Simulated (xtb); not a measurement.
# C2H3ClOSi (SMILES O=C1[SiH2]C1Cl): GFN2-xTB

We compute a geometry optimisation of C2H3ClOSi. 

Program for the calculation: xtb 6.7.1.

1 further run of the same task is left out (set aside as unsound or not needed).

## Step 1: The molecule

The species is C2H3ClOSi (8 atoms), meant as a singlet with charge 0. As SMILES, `O=C1[SiH2]C1Cl`. All atoms were displaced at random from a relaxed shape. The run starts from this shape.

Bond lengths: O1–C2 1.300 Å, C2–Si3 1.825 Å, C2–C4 1.364 Å, Si3–C4 1.861 Å, C4–Cl5 1.864 Å, Si3–H6 1.542 Å, Si3–H7 1.423 Å, C4–H8 1.026 Å. Some angles: O1–C2–Si3 146.8°, O1–C2–C4 140.0°, Si3–C2–C4 69.7°, C2–Si3–C4 43.4°, C2–C4–Si3 66.9°, C2–C4–Cl5 118.5°, Si3–C4–Cl5 129.9°, C2–Si3–H6 112.4°, C2–Si3–H7 130.1°, C4–Si3–H6 121.0°.

## Step 2: A geometry optimisation at GFN2-xTB

xcontrol

```
$opt
   hessian=lindh-d2
$end
```

coord

```
$coord
     -3.703598642609      2.003279767455      1.253152982284  o
     -1.768462399209      0.572927166464      0.755229045707  c
      1.557909114403     -0.097925607778      1.366271988104  si
     -0.750032298864     -0.758573860947     -1.202470527622  c
     -0.967974412817      0.591559866053     -4.449416852215  cl
      3.203085781241      2.306240659755      1.322203574878  h
      2.718257646707     -2.282864747593      2.419000617611  h
     -1.087386206632     -2.660828869779     -1.370504974624  h
$end
```

On the command line:

```bash
$ xtb coord --opt normal --chrg 0 -I xcontrol --gfn 2 | tee run.log
```

The log of the run:

```text
* xtb version 6.7.1
[...]
          :  # basis functions                  35          :
[...]
          :  # electrons                        28          :
[...]
          :  Hamiltonian                  GFN2-xTB          :
[...]
          :  net charge                          0          :
          :  unpaired electrons                  0          :
[...]
   *** convergence criteria satisfied after 15 iterations ***
[...]
   *** GEOMETRY OPTIMIZATION CONVERGED AFTER 9 ITERATIONS ***
[...]
   *** convergence criteria satisfied after 3 iterations ***
[...]
         ::                     SUMMARY                     ::
         :::::::::::::::::::::::::::::::::::::::::::::::::::::
         :: total energy             -16.064672120055 Eh    ::
         :: gradient norm              0.000526380834 Eh/a0 ::
         :: HOMO-LUMO gap              2.020869574785 eV    ::
         ::.................................................::
         :: SCC energy               -16.187455663850 Eh    ::
         :: -> isotropic ES            0.038422686890 Eh    ::
         :: -> anisotropic ES         -0.001403612056 Eh    ::
         :: -> anisotropic XC          0.003643352016 Eh    ::
         :: -> dispersion             -0.005271730193 Eh    ::
         :: repulsion energy           0.122783543795 Eh    ::
         :: add. restraining           0.000000000000 Eh    ::
         :: total charge              -0.000000000000 e     ::
         :::::::::::::::::::::::::::::::::::::::::::::::::::::
[...]
        14        2.0000           -0.3686190             -10.0306 (HOMO)
        15                         -0.2943534              -8.0098 (LUMO)
[...]
     #   Z          covCN         q      C6AA      α(0)
     1   8 o        0.856    -0.302    19.822     5.969
     2   6 c        2.719     0.147    24.787     8.150
     3  14 si       3.585     0.408   100.636    19.281
     4   6 c        3.656    -0.070    22.156     6.757
     5  17 cl       0.900    -0.198   105.368    15.704
     6   1 h        0.922    -0.024     3.511     2.930
     7   1 h        0.922    -0.036     3.757     3.031
     8   1 h        0.925     0.075     2.033     2.230
[...]
molecular dipole:
                 x           y           z       tot (Debye)
 q only:        1.484      -0.733       1.078
   full:        1.382      -0.723       0.736       4.383
molecular quadrupole (traceless):
[...]
          | TOTAL ENERGY              -16.064672120055 Eh   |
          | GRADIENT NORM               0.000526380834 Eh/α |
          | HOMO-LUMO GAP               2.020869574785 eV   |
           -------------------------------------------------
[...]
```

Standard error:

```text
normal termination of xtb
```

Wall time 0.066 s (1 thread of AMD EPYC 9R45 (Zen 5), shared host).

Steps, from the record of the run:

| step | energy from the first frame kept (eV) |
| --- | --- |
| 0 | 0.0000 |
| 1 | -0.6949 |
| 2 | -0.7995 |
| 3 | -0.8174 |
| 4 | -0.8220 |
| 5 | -0.8236 |
| 6 | -0.8243 |
| 7 | -0.8245 |
| 8 | -0.8246 |

After the run. Bond lengths: O1–C2 1.196 Å, C2–Si3 1.899 Å, C2–C4 1.471 Å, Si3–C4 1.953 Å, C4–Cl5 1.779 Å, Si3–H6 1.449 Å, Si3–H7 1.449 Å, C4–H8 1.085 Å. Some angles: O1–C2–Si3 144.4°, O1–C2–C4 139.0°, Si3–C2–C4 69.5°, C2–Si3–C4 44.9°, C2–C4–Si3 65.6°, C2–C4–Cl5 119.8°, Si3–C4–Cl5 133.4°, C2–Si3–H6 115.8°, C2–Si3–H7 124.6°, C4–Si3–H6 120.5°.

## Step 3: Outcome

Level: GFN2-xTB.

| quantity | value |
| --- | --- |
| total energy at the end | -16.06467 Eh |
| dipole moment | 4.38 D |
| HOMO energy | -10.03 eV |
| LUMO energy | -8.01 eV |
| HOMO–LUMO gap | 2.02 eV |
| dispersion energy | -13.84 kJ/mol |
| mean polarisability (D4 model) | 64.1 bohr³ |

In words: At the final geometry: Bond lengths: O1–C2 1.196 Å, C2–Si3 1.899 Å, C2–C4 1.471 Å, Si3–C4 1.953 Å, C4–Cl5 1.779 Å, Si3–H6 1.449 Å, Si3–H7 1.449 Å, C4–H8 1.085 Å. Some angles: O1–C2–Si3 144.4°, O1–C2–C4 139.0°, Si3–C2–C4 69.5°, C2–Si3–C4 44.9°, C2–C4–Si3 65.6°, C2–C4–Cl5 119.8°, Si3–C4–Cl5 133.4°, C2–Si3–H6 115.8°, C2–Si3–H7 124.6°, C4–Si3–H6 120.5°. The optimisation took 9 steps and changed the energy by -0.825 eV.
